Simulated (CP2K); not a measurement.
# C2H7Al2Cl (SMILES [CH3][Al]([AlH2])[CH2]Cl): PM6

What is the energy change on altering one bond length of C2H7Al2Cl at PM6? 

The results are computed with CP2K 2026.2.

2 further runs of the same task are left out: 2 set aside as unsound or not needed.

## Step 1: The molecule

C2H7Al2Cl: 12 atoms, total charge 0, spin state singlet. As SMILES, `[CH3][Al]([AlH2])[CH2]Cl`. The shape comes from a force field and isn't a relaxed structure. This is one conformer, not always the lowest.

Bond lengths: C1–Al2 1.946 Å, Al2–Al3 2.467 Å, Al2–C4 1.992 Å, C4–Cl5 1.780 Å, C1–H6 1.186 Å, C1–H7 1.105 Å, C1–H8 1.069 Å, Al3–H9 1.634 Å, Al3–H10 1.608 Å, C4–H11 1.057 Å, C4–H12 1.158 Å. Some angles: C1–Al2–Al3 120.3°, C1–Al2–C4 121.7°, Al3–Al2–C4 118.1°, Al2–C4–Cl5 110.1°, Al2–C1–H6 108.8°, Al2–C1–H7 111.6°, Al2–C1–H8 111.1°, Al2–Al3–H9 120.9°, Al2–Al3–H10 120.3°, Al2–C4–H11 111.1°.

## Step 2: A single-point energy at PM6

File molecule.xyz:

```xyz
12

C     -1.654100     0.232700     1.074000
Al    -0.016200    -0.021200     0.053900
Al     1.714300     1.736100     0.023500
C      0.338700    -1.703400    -0.952100
Cl     0.502400    -1.354600    -2.689600
H     -2.216900     1.191600     0.661700
H     -1.442700     0.432700     2.139900
H     -2.321800    -0.591200     0.941000
H      1.526800     3.114800     0.880500
H      3.100400     1.497800    -0.756400
H      1.151900    -2.233000    -0.533000
H     -0.605800    -2.357400    -0.809300
```

File job.inp:

```
&force_eval
  method Quickstep
  &dft
    ! Quickstep
    &qs
      method PM6
      eps_default 1.0E-10
      &se
        &coulomb
          cutoff [angstrom] 50
          rc_range [angstrom] 0
        &end
        &exchange
          cutoff [angstrom] 50
          rc_range [angstrom] 0
        &end
      &end
    &end
    &poisson
      periodic NONE
      poisson_solver ANALYTIC
    &end
    &scf
      scf_guess ATOMIC
      eps_scf 1.0E-07
      max_scf 80
      added_mos 2
      &diagonalization
        algorithm STANDARD
      &end
      &mixing
        method DIRECT_P_MIXING
        alpha 0.4
      &end
    &end
    &print
      &moments
        periodic F
        reference COM
        max_moment 1
      &end
      &mo ON
        energies T
        occupation_numbers T
        ndigits 6
        &each
          qs_scf 0
        &end
        add_last NUMERIC
      &end
      &hirshfeld OFF
      &end
    &end
  &end
  &subsys
    ! vacuum box
    &cell
      abc 17.4 17.5 16.8
      periodic NONE
    &end
    &topology
      coord_file_name molecule.xyz
      coord_file_format XYZ
      &center_coordinates
      &end
    &end
  &end
&end
&global
  project_name job
  run_type ENERGY
  print_level MEDIUM
&end
```

On the command line:

```sh
$ OMP_NUM_THREADS=1 cp2k.psmp job.inp > job.out
```

Standard output:

```text
CP2K| version string:                                       CP2K version 2026.2
[...]
 GLOBAL| Method name                                                        CP2K
[...]
 GLOBAL| Run type                                                         ENERGY
[...]
                             - Atoms:                                         12
[...]
                             - Spherical basis functions:                     42
[...]
 Number of electrons:                                                         28
[...]
     1 P_Mix/Diag. 0.40E+00    0.0     0.78414886       -18.9035535073 -1.89E+01
[...]
    21 DIIS/Diag.  0.29E-07    0.0     0.00000007       -25.4874967976  7.11E-15
  *** SCF run converged in    21 steps ***
  Core-core repulsion energy [eV]:                           1544.88047123056617
  Core Hamiltonian energy [eV]:                             -1104.24845733477105
  Two-electron integral energy [eV]:                        -2268.36414559358354
  Electronic energy [eV]:                                   -2238.43053013156259
  Total energy [eV]:                                         -693.55005890099665
  Atomic reference energy [eV]:                               696.95291906124862
  Heat of formation [kcal/mol]:                                78.47182570806139
[...]
 SE_DIPOLE| Moment [Debye]          0.94048992      -0.04020853      -2.09919493
 SE_DIPOLE| Derivative [a.u.]       0.00000000       0.00000000       0.00000000
 ENERGY| Total FORCE_EVAL ( QS ) energy [hartree]            -25.487496797554201
[...]
```

It took 0.24 s on 1 thread of Arm Neoverse V2, shared host.

## Step 3: The distorted shape at the same level

File molecule.xyz:

```xyz
12

C     -1.637726     0.267588     0.900212
Al     0.000174     0.013688    -0.119888
Al     1.730674     1.770988    -0.150288
C      0.355074    -1.668512    -1.125888
Cl     0.502400    -1.354600    -2.689600
H     -2.200526     1.226488     0.487912
H     -1.426326     0.467588     1.966112
H     -2.305426    -0.556312     0.767212
H      1.543174     3.149688     0.706712
H      3.116774     1.532688    -0.930188
H      1.168274    -2.198112    -0.706788
H     -0.589426    -2.322512    -0.983088
```

File mol.inp:

```
&GLOBAL
  PROJECT mol
  RUN_TYPE ENERGY
  PRINT_LEVEL MEDIUM
&END
&FORCE_EVAL
  METHOD QS
  &DFT
    &QS
      METHOD PM6
      EPS_DEFAULT 1.0E-10
      &SE
        &COULOMB
          CUTOFF [angstrom] 50
          RC_RANGE [angstrom] 0
        &END
        &EXCHANGE
          CUTOFF [angstrom] 50
          RC_RANGE [angstrom] 0
        &END
      &END
    &END
    &POISSON
      PERIODIC NONE
      POISSON_SOLVER ANALYTIC
    &END
    &SCF
      SCF_GUESS ATOMIC
      EPS_SCF 1.0E-07
      MAX_SCF 80
      ADDED_MOS 2
      &DIAGONALIZATION
        ALGORITHM STANDARD
      &END
      &MIXING
        METHOD DIRECT_P_MIXING
        ALPHA 0.4
      &END
    &END
    &PRINT
      &MOMENTS
        PERIODIC F
        REFERENCE COM
        MAX_MOMENT 1
      &END
      &MO ON
        ENERGIES T
        OCCUPATION_NUMBERS T
        NDIGITS 6
        &EACH
          QS_SCF 0
        &END
        ADD_LAST NUMERIC
      &END
      &HIRSHFELD OFF
      &END
    &END
  &END
  &SUBSYS
    # vacuum box
    &CELL
      ABC 17.4 17.5 16.7
      PERIODIC NONE
    &END
    &TOPOLOGY
      COORD_FILE_NAME molecule.xyz
      COORD_FILE_FORMAT XYZ
      &CENTER_COORDINATES
      &END
    &END
  &END
&END
```

On the command line:

```sh
$ OMP_NUM_THREADS=1 cp2k.psmp -i mol.inp > mol.out 2>&1
```

Standard output:

```text
CP2K| version string:                                       CP2K version 2026.2
[...]
 GLOBAL| Method name                                                        CP2K
[...]
 GLOBAL| Run type                                                         ENERGY
[...]
                             - Atoms:                                         12
[...]
                             - Spherical basis functions:                     42
[...]
 Number of electrons:                                                         28
[...]
     1 P_Mix/Diag. 0.40E+00    0.0     0.79466999       -18.8050404043 -1.88E+01
[...]
    18 DIIS/Diag.  0.69E-07    0.0     0.00000010       -25.4753521562 -1.07E-13
  *** SCF run converged in    18 steps ***
  Core-core repulsion energy [eV]:                           1574.31187149883112
  Core Hamiltonian energy [eV]:                             -1105.96657081791454
  Two-electron integral energy [eV]:                        -2323.12977416792137
  Electronic energy [eV]:                                   -2267.53145790187546
  Total energy [eV]:                                         -693.21958640304399
  Atomic reference energy [eV]:                               696.95291906124862
  Heat of formation [kcal/mol]:                                86.09270315802551
[...]
 SE_DIPOLE| Moment [Debye]          0.91076925      -0.08163263      -1.47383555
 SE_DIPOLE| Derivative [a.u.]       0.00000000       0.00000000       0.00000000
 ENERGY| Total FORCE_EVAL ( QS ) energy [hartree]            -25.475352156190326
[...]
```

It took 0.24 s on 1 thread of Arm Neoverse V2, shared host.

## Step 4: Outcome

Level: PM6.

| quantity | value |
| --- | --- |
| first shape: total energy | -25.48750 Eh |
| first shape: dipole moment | 2.30 D |
| first shape: HOMO energy | -9.28 eV |
| first shape: LUMO energy | 0.03 eV |
| first shape: HOMO–LUMO gap | 9.31 eV |
| first shape: heat of formation | 78.5 kcal/mol |
| distorted shape: total energy | -25.47535 Eh |
| distorted shape: dipole moment | 1.73 D |
| distorted shape: HOMO energy | -9.02 eV |
| distorted shape: LUMO energy | 0.11 eV |
| distorted shape: HOMO–LUMO gap | 9.12 eV |
| distorted shape: heat of formation | 86.1 kcal/mol |
| energy change with the C4–Cl5 bond shortened from 1.780 to 1.602 Å | 0.330 eV |

With the C4–Cl5 bond shortened from 1.780 to 1.602 Å the energy rises by 0.33 eV (31.9 kJ/mol). The first shape isn't relaxed at this level, so the change isn't measured from a minimum.
